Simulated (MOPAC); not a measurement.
# BSiN2H5 (SMILES N[SiH]1BN1) at PM3

Aim: the vertical ionisation energy of BSiN2H5 at PM3, from 2 runs. 

The calculation is run with MOPAC 23.2.5.

### 1 The system as given

BSiN2H5: 9 atoms, total charge 0, spin state singlet. As SMILES, `N[SiH]1BN1`. The shape was relaxed beforehand at PM3. This is one conformer, not always the lowest.

Bond lengths: N1–Si2 1.770 Å, Si2–B3 1.790 Å, Si2–N4 1.779 Å, B3–N4 1.380 Å, N1–H5 0.997 Å, N1–H6 0.997 Å, Si2–H7 1.494 Å, B3–H8 1.124 Å, N4–H9 0.982 Å. Some angles: N1–Si2–B3 122.8°, N1–Si2–N4 117.3°, B3–Si2–N4 45.5°, Si2–B3–N4 66.8°, Si2–N4–B3 67.7°, N1–Si2–H7 111.4°, B3–Si2–H7 124.3°, N4–Si2–H7 118.3°, Si2–N1–H5 116.8°, Si2–N1–H6 117.9°.

### 2 The harmonic vibrations at PM3

Contents of mol.mop:

```
PM3 THERMO(298,398,100) FORCE AUX(PRECISION=9) THREADS=1
BH5N2Si charge 0

N     -0.685273 +1     1.569366 +1     0.239643 +1
Si     0.301045 +1     0.135793 +1     0.562157 +1
B     -0.218944 +1    -1.518640 +1     0.118323 +1
N      0.634383 +1    -0.950515 +1    -0.806139 +1
H     -0.206222 +1     2.378274 +1    -0.092981 +1
H     -1.537334 +1     1.446065 +1    -0.262552 +1
H      1.413162 +1     0.441768 +1     1.512232 +1
H     -0.753766 +1    -2.502468 +1     0.213087 +1
H      1.094025 +1    -1.152412 +1    -1.649865 +1
```

Command:

```bash
mopac mol.mop
```

mol.out:

```text
MOPAC v23.2.5
PM3 CALCULATION RESULTS
[...]
           Empirical Formula: H5 N2 Si B  =     9 atoms
      MOLECULAR POINT GROUP   :   C1
[...]
 DIPOLE           X         Y         Z       TOTAL
 POINT-CHG.    -0.910    -1.490     1.021     2.022
 HYBRID         0.250     0.705     1.857     2.002
 SUM           -0.660    -0.785     2.878     3.055
          GRADIENT NORM =   0.03238
[...]
          ZERO POINT ENERGY      39.398 KCAL/MOL
[...]
 FREQUENCY           214.92         B 3 -- N 4         +20.2% (138.4%)      0.0%
[...]
 FREQUENCY           220.95         N 1 -- H 5         +23.6% (214.1%)     62.3%
[...]
 FREQUENCY          2793.14         B 3 -- H 8         +96.8% (100.0%)     99.9%
[...]
 FREQUENCY          3427.15         N 1 -- H 5         +52.2% ( 74.7%)     97.3%
[...]
 FREQUENCY          3521.26         N 4 -- H 9         +97.9% (100.0%)    100.0%
[...]
 FREQUENCY          3555.58         N 1 -- H 6         +52.7% ( 70.6%)     98.7%
[...]
   TEMP. (K)   PARTITION FUNCTION   H.O.F.    ENTHALPY  HEAT CAPACITY ENTROPY
                                   KCAL/MOL   CAL/MOLE    CAL/K/MOL  CAL/K/MOL
 298.00  VIB.     0.4800D+01                  1641.9215    13.3112     8.6270
         ROT.     0.5124D+05                   888.2803     2.9808    24.5305
         INT.     0.2459D+06                  2530.2018    16.2921    33.1575
         TRA.     0.5900D+27                  1480.4672     4.9680    38.7344
         TOT.                       -5.529    4010.6690    21.2601    71.8919
 298.00  VIB.     0.4800D+01                  1641.9215    13.3112     8.6270
         ROT.     0.5124D+05                   888.2803     2.9808    24.5305
[...]
           FORCE CONSTANT IN CARTESIAN COORDINATES (Millidynes/A)
    ATOM   CHEMICAL       X               Y               Z
   NUMBER   SYMBOL  FORCE CONSTANT  FORCE CONSTANT  FORCE CONSTANT
      1       N        7.604953        8.450957        2.982534
      2      Si        6.528763        4.779831        2.693449
      3       B        2.612184        5.455057        6.072358
      4       N        2.367117        3.419083       13.946475
      5       H        1.927819        3.646741        2.327294
      6       H        2.044116        5.571808        0.339169
      7       H        0.550494        1.744429        0.270056
      8       H        1.144575        2.861758        0.996198
      9       H        0.794143        0.553947        6.282324
[...]
 * JOB ENDED NORMALLY *
[...]
```

Wall time 0.14 s (1 thread of Arm Neoverse N1, shared host).

### 3 The doublet cation: a single-point energy at PM3

Edit mol.mop of step 2 so:

```diff
@@ -1,3 +1,3 @@
-PM3 THERMO(298,398,100) FORCE AUX(PRECISION=9) THREADS=1
-BH5N2Si charge 0
+PM3 DOUBLET 1SCF DISP CHARGE=1 AUX(PRECISION=6) THREADS=1
+
```

Command:

```bash
mopac mol.mop
```

mol.out:

```text
MOPAC v23.2.5
PM3 CALCULATION RESULTS
[...]
           Empirical Formula: H5 N2 Si B  =     9 atoms
      MOLECULAR POINT GROUP   :   C1
[...]
     SCF FIELD WAS ACHIEVED
[...]
                              SUM =        184.72003 KCAL/MOL = FINAL HEAT OF FORMATION
          TOTAL ENERGY            =       -562.07669 EV
          ELECTRONIC ENERGY       =      -1706.51522 EV
          CORE-CORE REPULSION     =       1144.43853 EV
          COSMO AREA              =        111.25 SQUARE ANGSTROMS
          COSMO VOLUME            =         98.96 CUBIC ANGSTROMS
          IONIZATION POTENTIAL    =         14.061095 EV
          ALPHA SOMO LUMO (EV)    =        -14.581 -5.582
          BETA  SOMO LUMO (EV)    =        -14.061 -7.803
          NO. OF ALPHA ELECTRONS  =         11
          NO. OF BETA  ELECTRONS  =         10
          MOLECULAR WEIGHT        =         71.9484         POINT GROUP:  C1
[...]
                             CARTESIAN COORDINATES
   1    N       -0.685273000     1.569366000     0.239643000
   2   Si        0.301045000     0.135793000     0.562157000
   3    B       -0.218944000    -1.518640000     0.118323000
   4    N        0.634383000    -0.950515000    -0.806139000
   5    H       -0.206222000     2.378274000    -0.092981000
   6    H       -1.537334000     1.446065000    -0.262552000
   7    H        1.413162000     0.441768000     1.512232000
   8    H       -0.753766000    -2.502468000     0.213087000
   9    H        1.094025000    -1.152412000    -1.649865000
           Empirical Formula: H5 N2 Si B  =     9 atoms
      MOLECULAR POINT GROUP   :   C1
[...]
              NET ATOMIC CHARGES AND DIPOLE CONTRIBUTIONS
  ATOM NO.   TYPE          CHARGE      No. of ELECS.   s-Pop       p-Pop
    1          N           0.238710        4.7613     1.35306     3.40823
    2         Si           0.786279        3.2137     0.87527     2.33845
    3          B          -0.557248        3.5572     1.01459     2.54265
    4          N           0.216273        4.7837     1.27501     3.50872
    5          H           0.080948        0.9191     0.91905
    6          H           0.063634        0.9364     0.93637
    7          H          -0.091674        1.0917     1.09167
    8          H           0.166516        0.8335     0.83348
    9          H           0.096561        0.9034     0.90344
 DIPOLE           X         Y         Z       TOTAL
 POINT-CHG.    -0.031     4.247    -0.724     4.309
 HYBRID        -0.326     0.040    -1.228     1.272
 SUM           -0.357     4.287    -1.953     4.724
[...]
                    (S**2)  =    0.816147
[...]
 * JOB ENDED NORMALLY *
[...]
```

Wall time 0.04 s (1 thread of Arm Neoverse N1, shared host).

### 4 Summary of results

Level: PM3.

```
                                          quantity           value
                     run 2, PM3: heat of formation   -5.5 kcal/mol
            run 2, PM3: lowest harmonic wavenumber        215 cm⁻¹
           run 2, PM3: highest harmonic wavenumber       3556 cm⁻¹
                     run 2, PM3: zero-point energy    164.8 kJ/mol
                      doublet cation: total energy    -20.65594 Eh
        doublet cation: HOMO energy (over α and β)       -14.06 eV
        doublet cation: LUMO energy (over α and β)        -7.80 eV
                 doublet cation: heat of formation  184.7 kcal/mol
                              doublet cation: ⟨S²⟩           0.816
vertical ionisation energy (to the doublet cation)        8.250 eV
```

The vertical ionisation energy comes to 8.25 eV (796 kJ/mol). All 21 modes (run 2, PM3) are real, so the shape is a minimum at this level.
